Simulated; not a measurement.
# GaSO (quartet): relaxing a cheap start

Program: an electronic-structure code, Gaussian basis. Level of theory: UKS PBE0/def2-TZVP. These are calculated values, not measurements.

### Step 1. Starting geometry

3 atoms, charge 0, spin multiplicity 4.

Atoms are counted from 1 here; the program's logs count them from 0.

Bond lengths: Ga1–S2 2.392 Å, S2–O3 1.539 Å. Angles: Ga1–S2–O3 103.5°.

The start was built by rule and, where that kept it together, relaxed with GFN2-xTB. Sticks and bond lists go by distance. No spin-orbit coupling is included. 

### Step 2. The run

Contents of in.yaml:

```yaml
crystal:
  periodic: [false, false, false]
  atoms:
    - {symbol: Ga, position_ang: [-1.000072, -0.302493, -0.002758]}
    - {symbol: S, position_ang: [1.110577, 0.822032, 0.007021]}
    - {symbol: O, position_ang: [2.132413, -0.329247, -0.002053]}
basis:
  gaussian: {orbitals: def2-TZVP}
magnetization: {spin_polarized: true, initial_magnetization: 3}
hamiltonian: {xc: pbe0}
relax: {f_tol: 0.004, max_steps: 80}
```

Command:

```sh
> dft run in.yaml --threads 1 --pin off --events-out ev --progress --plain --max-ram 2176MiB
```

What time and memory should one allow on 1 thread of Intel Xeon 6975P-C, shared host?

About 25 s, with a peak of 0.3 GiB.
